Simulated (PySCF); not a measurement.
# CH₇N₃Si₂: core binding energies at several levels of theory, part 2 of 4

PySCF 2.14.0. Atoms count from 0. The steps go on from the part before.

### 5 X-ray photoelectron lines: PBE0, X2C

What the job is given:

```
{"job": {"kind": "xps", "xc": "PBE0"}, "charge": 0, "multiplicity": 1}
N     -1.843496     1.437240     2.135508
C     -1.537690     0.625586     1.363068
Si    -0.881573    -0.617480     0.105108
N     -1.547857    -0.433226    -1.470222
Si     1.415039    -0.144616     0.133370
N      1.743049     0.375014     1.747575
H     -1.285106    -1.940499     0.655752
H     -1.235206     0.332578    -2.056593
H     -2.519163    -0.661464    -1.652198
H      1.670755     0.838450    -0.979499
H      2.230548    -1.358650    -0.172179
H      1.101554     1.015533     2.204985
H      2.694622     0.514974     2.067069
```

Method: delta-SCF UKS PBE0, pcX-2 on the ionised atom, pcseg-1 elsewhere, spin-free X2C.

The program printed:

```text
ground state, core basis on atom 0 (N), 158 functions
  cycle   1  E = -786.21400173  |g| = 5.62e-01
  cycle   2  E = -786.06606870  |g| = 9.88e-01
  cycle   3  E = -786.27759691  |g| = 2.07e-01
  cycle   4  E = -786.28608012  |g| = 6.02e-02
  cycle   5  E = -786.28686158  |g| = 1.09e-02
  cycle   6  E = -786.28689032  |g| = 1.98e-03
  cycle   7  E = -786.28689143  |g| = 4.67e-04
  E(ground) = -786.28654874 Eh
hole in N 1s of atom 0
  cycle   1  E = -770.72214583  |g| = 1.85e+00
  cycle   2  E = -767.41694620  |g| = 2.71e+00
  cycle   3  E = -770.92744819  |g| = 9.28e-01
  cycle   4  E = -771.29440741  |g| = 5.72e-01
  cycle   5  E = -771.40754795  |g| = 2.25e-01
  cycle   6  E = -771.42567821  |g| = 4.91e-02
  cycle   7  E = -771.42708832  |g| = 2.02e-02
  cycle   8  E = -771.42730040  |g| = 7.11e-03
  cycle   9  E = -771.42734758  |g| = 4.03e-03
  cycle  10  E = -771.42736635  |g| = 2.29e-03
  cycle  11  E = -771.42737591  |g| = 1.01e-03
  cycle  12  E = -771.42737668  |g| = 2.67e-04
  E(ion) = -771.42700707 Eh   <S^2> = 0.7875   hole on atom = 1.000   binding energy = 404.349 eV
ground state, core basis on atom 1 (C), 158 functions
  cycle   1  E = -786.27882918  |g| = 6.85e-02
  cycle   2  E = -786.27729488  |g| = 9.19e-02
  cycle   3  E = -786.27881501  |g| = 3.84e-02
  cycle   4  E = -786.27913547  |g| = 1.21e-03
  cycle   5  E = -786.27913536  |g| = 2.97e-04
  E(ground) = -786.27878253 Eh
hole in C 1s of atom 1
  cycle   1  E = -775.03966258  |g| = 1.51e+00
  cycle   2  E = -771.53405383  |g| = 2.57e+00
  cycle   3  E = -775.10491977  |g| = 9.21e-01
  cycle   4  E = -775.40958189  |g| = 6.56e-01
  cycle   5  E = -775.56772404  |g| = 2.09e-01
  cycle   6  E = -775.58302603  |g| = 8.23e-02
  cycle   7  E = -775.58653779  |g| = 1.48e-02
  cycle   8  E = -775.58675502  |g| = 6.75e-03
  cycle   9  E = -775.58685985  |g| = 4.90e-03
  cycle  10  E = -775.58692545  |g| = 3.63e-03
  cycle  11  E = -775.58696161  |g| = 1.18e-03
  cycle  12  E = -775.58696436  |g| = 3.74e-04
  E(ion) = -775.58655975 Eh   <S^2> = 0.7993   hole on atom = 1.000   binding energy = 290.950 eV
ground state, core basis on atom 2 (Si), 169 functions
  cycle   1  E = -786.34471311  |g| = 2.09e-01
  cycle   2  E = -786.34480603  |g| = 3.06e-02
  cycle   3  E = -786.34482302  |g| = 2.41e-02
  cycle   4  E = -786.34490352  |g| = 1.20e-02
  cycle   5  E = -786.34493574  |g| = 1.28e-03
  cycle   6  E = -786.34493423  |g| = 3.07e-04
  E(ground) = -786.34456501 Eh
hole in Si 1s of atom 2
  cycle   1  E = -717.45449566  |g| = 4.39e+00
  cycle   2  E = -717.65938363  |g| = 2.01e+00
  cycle   3  E = -717.93631696  |g| = 1.10e+00
  cycle   4  E = -718.36817220  |g| = 6.12e-01
  cycle   5  E = -718.52535578  |g| = 1.55e-01
  cycle   6  E = -718.53635156  |g| = 4.13e-02
  cycle   7  E = -718.53700780  |g| = 1.30e-02
  cycle   8  E = -718.53709239  |g| = 2.20e-03
  cycle   9  E = -718.53709506  |g| = 6.12e-04
  cycle  10  E = -718.53709537  |g| = 3.12e-04
  E(ion) = -718.53678970 Eh   <S^2> = 0.7518   hole on atom = 1.000   binding energy = 1845.144 eV
hole in Si 2p of atom 2
  cycle   1  E = -782.06663346  |g| = 1.23e+00
  cycle   2  E = -781.93088345  |g| = 1.11e+00
  cycle   3  E = -782.23767096  |g| = 5.96e-01
  cycle   4  E = -782.38823887  |g| = 1.65e-01
  cycle   5  E = -782.39909473  |g| = 4.99e-02
  cycle   6  E = -782.40017871  |g| = 1.77e-02
  cycle   7  E = -782.40032305  |g| = 2.55e-03
  cycle   8  E = -782.40032725  |g| = 7.65e-04
  cycle   9  E = -782.40032689  |g| = 3.31e-04
  E(ion) = -782.40000538 Eh   <S^2> = 0.7524   hole on atom = 1.002   binding energy = 107.337 eV
  2p3/2 = 107.100 eV   2p1/2 = 107.717 eV
ground state, core basis on atom 3 (N), 158 functions
  cycle   1  E = -786.28790739  |g| = 7.25e-02
  cycle   2  E = -786.28789836  |g| = 1.63e-02
  cycle   3  E = -786.28785856  |g| = 2.15e-02
  cycle   4  E = -786.28795459  |g| = 2.41e-03
  cycle   5  E = -786.28795750  |g| = 1.03e-03
  cycle   6  E = -786.28795527  |g| = 7.00e-05
  E(ground) = -786.28761303 Eh
hole in N 1s of atom 3
  cycle   1  E = -770.72136636  |g| = 1.87e+00
  cycle   2  E = -769.81953183  |g| = 2.05e+00
  cycle   3  E = -771.25793436  |g| = 5.77e-01
  cycle   4  E = -771.36265462  |g| = 3.55e-01
  cycle   5  E = -771.40771824  |g| = 1.56e-01
  cycle   6  E = -771.41693604  |g| = 6.09e-02
  cycle   7  E = -771.41856740  |g| = 8.05e-03
  cycle   8  E = -771.41861105  |g| = 2.87e-03
  cycle   9  E = -771.41861933  |g| = 9.37e-04
  cycle  10  E = -771.41862009  |g| = 3.09e-04
  E(ion) = -771.41842514 Eh   <S^2> = 0.7603   hole on atom = 1.000   binding energy = 404.611 eV
ground state, core basis on atom 4 (Si), 169 functions
  cycle   1  E = -786.34323359  |g| = 2.09e-01
  cycle   2  E = -786.34323813  |g| = 3.58e-02
  cycle   3  E = -786.34312757  |g| = 3.88e-02
  cycle   4  E = -786.34343040  |g| = 9.37e-03
  cycle   5  E = -786.34344600  |g| = 3.81e-03
  cycle   6  E = -786.34344983  |g| = 3.05e-04
  E(ground) = -786.34308545 Eh
hole in Si 1s of atom 4
  cycle   1  E = -717.47269546  |g| = 4.38e+00
  cycle   2  E = -717.89620964  |g| = 1.89e+00
  cycle   3  E = -718.37237948  |g| = 6.01e-01
  cycle   4  E = -718.48885437  |g| = 3.81e-01
  cycle   5  E = -718.54289417  |g| = 1.69e-01
  cycle   6  E = -718.55562469  |g| = 3.78e-02
  cycle   7  E = -718.55623307  |g| = 7.38e-03
  cycle   8  E = -718.55626005  |g| = 1.34e-03
  cycle   9  E = -718.55626036  |g| = 5.55e-04
  cycle  10  E = -718.55626010  |g| = 1.94e-04
  E(ion) = -718.55590435 Eh   <S^2> = 0.7519   hole on atom = 1.000   binding energy = 1844.583 eV
hole in Si 2p of atom 4
  cycle   1  E = -782.08417974  |g| = 1.22e+00
  cycle   2  E = -782.11858340  |g| = 9.41e-01
  cycle   3  E = -782.38994871  |g| = 2.40e-01
  cycle   4  E = -782.40632555  |g| = 1.65e-01
  cycle   5  E = -782.41690276  |g| = 5.83e-02
  cycle   6  E = -782.41835862  |g| = 1.72e-02
  cycle   7  E = -782.41849799  |g| = 1.37e-03
  cycle   8  E = -782.41849932  |g| = 7.20e-04
  cycle   9  E = -782.41849918  |g| = 3.32e-04
  E(ion) = -782.41813690 Eh   <S^2> = 0.7534   hole on atom = 1.002   binding energy = 106.803 eV
  2p3/2 = 106.580 eV   2p1/2 = 107.196 eV
ground state, core basis on atom 5 (N), 158 functions
  cycle   1  E = -786.28782193  |g| = 7.28e-02
  cycle   2  E = -786.28779993  |g| = 1.93e-02
  cycle   3  E = -786.28774853  |g| = 2.51e-02
  cycle   4  E = -786.28787815  |g| = 4.37e-03
  cycle   5  E = -786.28788287  |g| = 1.00e-03
  cycle   6  E = -786.28788234  |g| = 7.20e-05
  E(ground) = -786.28745114 Eh
hole in N 1s of atom 5
  cycle   1  E = -770.73580150  |g| = 1.87e+00
  cycle   2  E = -770.43787425  |g| = 1.83e+00
  cycle   3  E = -771.40739481  |g| = 2.69e-01
  cycle   4  E = -771.42208079  |g| = 1.53e-01
  cycle   5  E = -771.43134486  |g| = 5.09e-02
  cycle   6  E = -771.43241398  |g| = 1.35e-02
  cycle   7  E = -771.43249559  |g| = 3.30e-03
  cycle   8  E = -771.43250101  |g| = 9.64e-04
  cycle   9  E = -771.43250138  |g| = 3.48e-04
  E(ion) = -771.43195934 Eh   <S^2> = 0.7602   hole on atom = 1.000   binding energy = 404.239 eV
```

It took 80 s on 1 thread of Arm Neoverse V1, shared host; peak memory 0.71 GiB.

Binding energies by hole, beside the orbital energy of the ground state; the difference holds orbital relaxation and, for a density functional, its self-interaction error:

```csv
hole,stands for,environment,ΔSCF (eV; 2p as the shell's mean),−ε (eV),⟨S²⟩
N1s on N0,N0,nitrile nitrogen,404.35,391.6,0.788
C1s on C1,C1,nitrile carbon,290.95,278.8,0.799
Si1s on Si2,Si2,"silicon bonded to C, N, Si, H",1845.14,1807.6,0.752
Si2p on Si2,Si2,"silicon bonded to C, N, Si, H",107.31,100.4,0.752
N1s on N3,N3,"nitrogen bonded to Si, 2 H",404.61,391.7,0.760
Si1s on Si4,Si4,"silicon bonded to N, Si, 2 H",1844.58,1807.0,0.752
Si2p on Si4,Si4,"silicon bonded to N, Si, 2 H",106.79,99.9,0.753
N1s on N5,N5,"nitrogen bonded to Si, 2 H",404.24,391.3,0.760
```

With the spin-orbit splitting: Si2 2p3/2 107.10, 2p1/2 107.72 eV; Si4 2p3/2 106.58, 2p1/2 107.20 eV. The table gives each 2p level as the mean over the whole 2p shell (two parts 2p3/2, one part 2p1/2), which differs a little from the single hole in the log.

### 6 Core-electron binding energies: PBE, X2C

Same as in step 5 but for these lines:

```diff
@@ -1,2 +1,2 @@
-{"job": {"kind": "xps", "xc": "PBE0"}, "charge": 0, "multiplicity": 1}
+{"job": {"kind": "xps", "xc": "PBE"}, "charge": 0, "multiplicity": 1}
 N     -1.843496     1.437240     2.135508
```

With the program's defaults for keys left out, this is: delta-SCF UKS PBE, pcX-2 on the ionised atom, pcseg-1 elsewhere, spin-free X2C.

The program printed:

```text
ground state, core basis on atom 0 (N), 158 functions
  cycle   1  E = -786.12333580  |g| = 6.88e-01
  cycle   2  E = -785.69214828  |g| = 1.51e+00
  cycle   3  E = -786.19329438  |g| = 4.02e-01
  cycle   4  E = -786.22678357  |g| = 1.19e-01
  cycle   5  E = -786.22994739  |g| = 2.82e-02
  cycle   6  E = -786.23014361  |g| = 6.72e-03
  cycle   7  E = -786.23015493  |g| = 2.35e-03
  cycle   8  E = -786.23015897  |g| = 9.63e-04
  cycle   9  E = -786.23015900  |g| = 1.62e-04
  E(ground) = -786.22967457 Eh
hole in N 1s of atom 0
  cycle   1  E = -770.68249931  |g| = 1.86e+00
  cycle   2  E = -766.00774382  |g| = 2.99e+00
  cycle   3  E = -770.42911288  |g| = 1.29e+00
  cycle   4  E = -771.09703647  |g| = 8.52e-01
  cycle   5  E = -771.29032902  |g| = 4.72e-01
  cycle   6  E = -771.38042000  |g| = 1.21e-01
  cycle   7  E = -771.38886874  |g| = 4.35e-02
  cycle   8  E = -771.38984661  |g| = 2.57e-02
  cycle   9  E = -771.39025499  |g| = 8.16e-03
  cycle  10  E = -771.39029556  |g| = 2.19e-03
  cycle  11  E = -771.39029707  |g| = 7.00e-04
  cycle  12  E = -771.39029697  |g| = 2.97e-04
  E(ion) = -771.38977935 Eh   <S^2> = 0.7761   hole on atom = 1.000   binding energy = 403.814 eV
ground state, core basis on atom 1 (C), 158 functions
  cycle   1  E = -786.22171600  |g| = 8.48e-02
  cycle   2  E = -786.21622598  |g| = 1.64e-01
  cycle   3  E = -786.22124613  |g| = 6.45e-02
  cycle   4  E = -786.22216302  |g| = 7.10e-03
  cycle   5  E = -786.22217937  |g| = 1.30e-03
  cycle   6  E = -786.22217919  |g| = 4.60e-04
  E(ground) = -786.22168497 Eh
hole in C 1s of atom 1
  cycle   1  E = -774.99880261  |g| = 1.52e+00
  cycle   2  E = -769.33475816  |g| = 2.94e+00
  cycle   3  E = -772.98911185  |g| = 2.00e+00
  cycle   4  E = -775.33346436  |g| = 6.86e-01
  cycle   5  E = -775.33459818  |g| = 6.98e-01
  cycle   6  E = -774.65936600  |g| = 1.03e+00
  cycle   7  E = -775.53501115  |g| = 1.52e-01
  cycle   8  E = -775.54873123  |g| = 7.30e-02
  cycle   9  E = -775.55124971  |g| = 2.13e-02
  cycle  10  E = -775.55147395  |g| = 8.91e-03
  cycle  11  E = -775.55152707  |g| = 3.51e-03
  cycle  12  E = -775.55153942  |g| = 1.07e-03
  cycle  13  E = -775.55154032  |g| = 4.78e-04
  E(ion) = -775.55099144 Eh   <S^2> = 0.7762   hole on atom = 1.000   binding energy = 290.364 eV
ground state, core basis on atom 2 (Si), 169 functions
  cycle   1  E = -786.28812452  |g| = 2.68e-01
  cycle   2  E = -786.28811890  |g| = 4.89e-02
  cycle   3  E = -786.28807205  |g| = 4.25e-02
  cycle   4  E = -786.28839251  |g| = 1.38e-02
  cycle   5  E = -786.28842954  |g| = 6.05e-03
  cycle   6  E = -786.28843520  |g| = 1.68e-03
  cycle   7  E = -786.28843303  |g| = 1.57e-04
  E(ground) = -786.28792851 Eh
hole in Si 1s of atom 2
  cycle   1  E = -717.43394259  |g| = 4.42e+00
  cycle   2  E = -714.81788064  |g| = 3.06e+00
  cycle   3  E = -707.57924586  |g| = 3.27e+00
  cycle   4  E = -718.15405833  |g| = 8.60e-01
  cycle   5  E = -718.20363534  |g| = 8.06e-01
  cycle   6  E = -718.50943516  |g| = 1.72e-01
  cycle   7  E = -718.52325322  |g| = 8.16e-02
  cycle   8  E = -718.52641300  |g| = 1.91e-02
  cycle   9  E = -718.52657280  |g| = 1.24e-02
  cycle  10  E = -718.52663715  |g| = 4.63e-03
  cycle  11  E = -718.52664476  |g| = 1.13e-03
  cycle  12  E = -718.52664661  |g| = 2.20e-04
  E(ion) = -718.52623274 Eh   <S^2> = 0.7514   hole on atom = 1.000   binding energy = 1843.890 eV
hole in Si 2p of atom 2
  cycle   1  E = -782.02189399  |g| = 1.24e+00
  cycle   2  E = -779.68410178  |g| = 2.09e+00
  cycle   3  E = -781.76300361  |g| = 1.09e+00
  cycle   4  E = -782.28053372  |g| = 3.87e-01
  cycle   5  E = -782.28836017  |g| = 4.02e-01
  cycle   6  E = -782.35386954  |g| = 1.03e-01
  cycle   7  E = -782.35909684  |g| = 2.63e-02
  cycle   8  E = -782.35941427  |g| = 1.17e-02
  cycle   9  E = -782.35947516  |g| = 2.31e-03
  cycle  10  E = -782.35947757  |g| = 6.66e-04
  cycle  11  E = -782.35947809  |g| = 1.77e-04
  E(ion) = -782.35904269 Eh   <S^2> = 0.7516   hole on atom = 1.002   binding energy = 106.910 eV
  2p3/2 = 106.668 eV   2p1/2 = 107.293 eV
ground state, core basis on atom 3 (N), 158 functions
  cycle   1  E = -786.23109846  |g| = 9.10e-02
  cycle   2  E = -786.23098175  |g| = 2.93e-02
  cycle   3  E = -786.23066237  |g| = 4.87e-02
  cycle   4  E = -786.23116039  |g| = 9.01e-03
  cycle   5  E = -786.23117661  |g| = 4.03e-03
  cycle   6  E = -786.23118155  |g| = 3.12e-04
  E(ground) = -786.23068695 Eh
hole in N 1s of atom 3
  cycle   1  E = -770.67591215  |g| = 1.88e+00
  cycle   2  E = -767.60145196  |g| = 2.74e+00
  cycle   3  E = -770.80042316  |g| = 1.06e+00
  cycle   4  E = -771.20560842  |g| = 6.14e-01
  cycle   5  E = -771.21195254  |g| = 5.97e-01
  cycle   6  E = -771.36598881  |g| = 1.43e-01
  cycle   7  E = -771.37469381  |g| = 2.92e-02
  cycle   8  E = -771.37515527  |g| = 6.15e-03
  cycle   9  E = -771.37517662  |g| = 1.40e-03
  cycle  10  E = -771.37517865  |g| = 5.35e-04
  cycle  11  E = -771.37517807  |g| = 1.24e-04
  E(ion) = -771.37490979 Eh   <S^2> = 0.7584   hole on atom = 1.000   binding energy = 404.246 eV
ground state, core basis on atom 4 (Si), 169 functions
  cycle   1  E = -786.28674133  |g| = 2.68e-01
  cycle   2  E = -786.28665114  |g| = 5.04e-02
  cycle   3  E = -786.28609712  |g| = 6.49e-02
  cycle   4  E = -786.28683299  |g| = 2.95e-02
  cycle   5  E = -786.28699020  |g| = 1.15e-02
  cycle   6  E = -786.28702068  |g| = 1.44e-03
  cycle   7  E = -786.28701972  |g| = 1.84e-04
  E(ground) = -786.28652865 Eh
hole in Si 1s of atom 4
  cycle   1  E = -717.45045744  |g| = 4.42e+00
  cycle   2  E = -715.47064026  |g| = 2.78e+00
  cycle   3  E = -709.51904006  |g| = 2.89e+00
  cycle   4  E = -718.21502020  |g| = 8.05e-01
  cycle   5  E = -718.27979924  |g| = 7.34e-01
  cycle   6  E = -718.51860190  |g| = 2.19e-01
  cycle   7  E = -718.53031975  |g| = 1.70e-01
  cycle   8  E = -718.54260560  |g| = 4.34e-02
  cycle   9  E = -718.54355814  |g| = 8.73e-03
  cycle  10  E = -718.54359826  |g| = 3.19e-03
  cycle  11  E = -718.54360411  |g| = 7.26e-04
  cycle  12  E = -718.54360398  |g| = 1.93e-04
  E(ion) = -718.54312909 Eh   <S^2> = 0.7514   hole on atom = 1.000   binding energy = 1843.392 eV
hole in Si 2p of atom 4
  cycle   1  E = -782.03778102  |g| = 1.23e+00
  cycle   2  E = -780.14766369  |g| = 1.83e+00
  cycle   3  E = -781.94056427  |g| = 9.10e-01
  cycle   4  E = -782.33392026  |g| = 2.58e-01
  cycle   5  E = -782.30241996  |g| = 4.01e-01
  cycle   6  E = -782.36918537  |g| = 1.15e-01
  cycle   7  E = -782.37512054  |g| = 3.23e-02
  cycle   8  E = -782.37562126  |g| = 1.22e-02
  cycle   9  E = -782.37568579  |g| = 2.73e-03
  cycle  10  E = -782.37568961  |g| = 6.23e-04
  cycle  11  E = -782.37569094  |g| = 1.50e-04
  E(ion) = -782.37520318 Eh   <S^2> = 0.7521   hole on atom = 1.002   binding energy = 106.433 eV
  2p3/2 = 106.205 eV   2p1/2 = 106.828 eV
ground state, core basis on atom 5 (N), 158 functions
  cycle   1  E = -786.23102665  |g| = 9.15e-02
  cycle   2  E = -786.23083196  |g| = 3.56e-02
  cycle   3  E = -786.23042381  |g| = 5.68e-02
  cycle   4  E = -786.23108693  |g| = 1.53e-02
  cycle   5  E = -786.23113749  |g| = 4.10e-03
  cycle   6  E = -786.23114312  |g| = 3.50e-04
  E(ground) = -786.23054574 Eh
hole in N 1s of atom 5
  cycle   1  E = -770.68965694  |g| = 1.88e+00
  cycle   2  E = -767.36366790  |g| = 2.80e+00
  cycle   3  E = -770.88674917  |g| = 9.77e-01
  cycle   4  E = -771.28603530  |g| = 4.78e-01
  cycle   5  E = -771.36862862  |g| = 2.00e-01
  cycle   6  E = -771.37961057  |g| = 1.36e-01
  cycle   7  E = -771.38709129  |g| = 4.51e-02
  cycle   8  E = -771.38808669  |g| = 5.63e-03
  cycle   9  E = -771.38810468  |g| = 1.59e-03
  cycle  10  E = -771.38810639  |g| = 5.28e-04
  cycle  11  E = -771.38810544  |g| = 1.20e-04
  E(ion) = -771.38736378 Eh   <S^2> = 0.7583   hole on atom = 1.000   binding energy = 403.904 eV
```

Wall time 40 s (1 thread of Arm Neoverse V1, shared host); peak memory 0.64 GiB.

Binding energies by hole, beside the orbital energy of the ground state; the difference holds orbital relaxation and, for a density functional, its self-interaction error:

```csv
hole,stands for,environment,ΔSCF (eV; 2p as the shell's mean),−ε (eV),⟨S²⟩
N1s on N0,N0,nitrile nitrogen,403.81,380.6,0.776
C1s on C1,C1,nitrile carbon,290.36,269.5,0.776
Si1s on Si2,Si2,"silicon bonded to C, N, Si, H",1843.89,1784.3,0.751
Si2p on Si2,Si2,"silicon bonded to C, N, Si, H",106.88,94.8,0.752
N1s on N3,N3,"nitrogen bonded to Si, 2 H",404.25,380.9,0.758
Si1s on Si4,Si4,"silicon bonded to N, Si, 2 H",1843.39,1783.8,0.751
Si2p on Si4,Si4,"silicon bonded to N, Si, 2 H",106.41,94.4,0.752
N1s on N5,N5,"nitrogen bonded to Si, 2 H",403.90,380.5,0.758
```

With the spin-orbit splitting: Si2 2p3/2 106.67, 2p1/2 107.29 eV; Si4 2p3/2 106.20, 2p1/2 106.83 eV. The table gives each 2p level as the mean over the whole 2p shell (two parts 2p3/2, one part 2p1/2), which differs a little from the single hole in the log.

[end of part 2 of 4]
